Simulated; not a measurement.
# Cl₂H₅InSi: search for a transition state

Is there a first-order saddle for this four-centre ligand exchange, which should form In1–Si6, H2–H5 and break In1–H2, H5–Si6, and which two structures does it connect?

Program: an electronic-structure code, Gaussian basis. Level of theory: PBE0-D4, def2-SVP first, then def2-TZVP. These are calculated values, not measurements.

181 further runs of the same task are left out: 181 set aside as unsound or not needed. Runs told in other sessions of the task aren't counted.

### 1 The starting structure

The guess: 9 atoms, charge 0, spin multiplicity 1.

Atoms are counted from 1 here; the program's logs count them from 0.

Bond lengths: In1–Cl3 2.582 Å, In1–Cl4 2.718 Å, In1–Si6 2.966 Å, Cl4–Si6 2.098 Å, Si6–H7 1.478 Å, Si6–H8 1.488 Å, Si6–H9 1.461 Å. Angles: Cl3–In1–Cl4 97.0°, Cl3–In1–Si6 105.3°, Cl4–In1–Si6 43.0°, In1–Cl4–Si6 74.8°, In1–Si6–Cl4 62.2°, In1–Si6–H7 67.3°, In1–Si6–H8 116.6°, In1–Si6–H9 138.2°, Cl4–Si6–H7 128.3°, Cl4–Si6–H8 94.2°, Cl4–Si6–H9 103.9°, H7–Si6–H8 98.5°, H7–Si6–H9 121.4°, H8–Si6–H9 102.9°.

Coordinates:

```
In   -0.44570   -0.66160   -1.87460
H    -1.47760    0.61830   -0.28400
Cl   -2.90490   -0.02710   -1.41180
Cl    0.06330   -1.79560    0.54290
H    -0.69020    0.75790    0.27370
Si    1.02650    0.06730    0.59490
H     1.31570    0.97990   -0.53060
H     2.38530   -0.51770    0.75860
H     0.72760    0.57860    1.93090
```

Distances that are to change: In1–Si6 2.97 Å, H2–H5 0.97 Å, In1–H2 2.29 Å, H5–Si6 1.88 Å.

### 2 Constrained relaxation of the guess

Contents of hold/in.yaml:

```yaml
crystal:
  periodic: [false, false, false]
  atoms:
    - {symbol: In, position_ang: [-0.445700, -0.661600, -1.874600]}
    - {symbol: H, position_ang: [-1.477600, 0.618300, -0.284000]}
    - {symbol: Cl, position_ang: [-2.904900, -0.027100, -1.411800]}
    - {symbol: Cl, position_ang: [0.063300, -1.795600, 0.542900]}
    - {symbol: H, position_ang: [-0.690200, 0.757900, 0.273700]}
    - {symbol: Si, position_ang: [1.026500, 0.067300, 0.594900]}
    - {symbol: H, position_ang: [1.315700, 0.979900, -0.530600]}
    - {symbol: H, position_ang: [2.385300, -0.517700, 0.758600]}
    - {symbol: H, position_ang: [0.727600, 0.578600, 1.930900]}
basis:
  gaussian: {orbitals: def2-SVP}
hamiltonian: {xc: pbe0, dispersion: d4}
relax: {f_tol: 0.04, max_steps: 150, escape_saddle: false, constraints: [{distance: [0, 5]}, {distance: [1, 4]}, {distance: [0, 1]}, {distance: [4, 5]}]}
```

Run with:

```
$ dft run in.yaml --threads 8 --pin off --events-out ev --progress --plain --max-ram 19148MiB
```

The runs that follow: Force constants to start from; Saddle search in the small basis; Saddle search in triple zeta; Vibrations at the point found; Relaxing after a step of 0.30 Å one way along the mode; Relaxing after a step of 0.30 Å the other way along the mode.

Q: Predict the outcome of this session. Wanted: imaginary mode; barrier from the start side; barrier from the end side; energy of the step; pairs that change; zero-point energy at the saddle.

As calculated:

| quantity | value |
| --- | --- |
| imaginary mode | 402i cm⁻¹ |
| barrier from the start side | 99.1 kJ/mol |
| barrier from the end side | 153.6 kJ/mol |
| energy of the step | -54.5 kJ/mol |
| pairs that change | In1–Cl3 formed, H2–H5 formed, Cl4–Si6 formed, In1–Cl4 broken, H2–Cl3 broken, H5–Si6 broken |
| zero-point energy at the saddle | 1.143 eV |

What this shows: The point has a single imaginary mode (402i cm⁻¹), as a transition state must. The two relaxations don't end on the planned structures: the search found another step. At PBE0-D4/def2-TZVP the electronic barrier is 99.1 kJ/mol, about 40 kT at 298 K, and the step runs 54.5 kJ/mol downhill. A step off the saddle overshot and began above it in energy, so the link to its end is likely but not proven.

Timing: 189 of the runs behind this (inputs of 2 to 9 atoms) needed 0.1 s to 1.8 min of wall time each (median 0.85 s), on 8 threads of Arm Neoverse V1. For example: PBE0-D4/def2-SVP (5 runs, 9 atoms), 0.9 to 42 s each; PBE0-D4/def2-TZVP relaxation (6 runs, 2 to 5 atoms), 0.15 to 2.1 s each; PBE0-D4/def2-TZVP vibrational analysis (9 runs, 2 to 9 atoms), 0.2 to 91 s each; PBE0-D4/def2-TZVP (2 runs, 9 atoms), 84 to 87 s each. Each time covers all that its run computed. The hosts were shared, so the times are rough. The program was a development build.
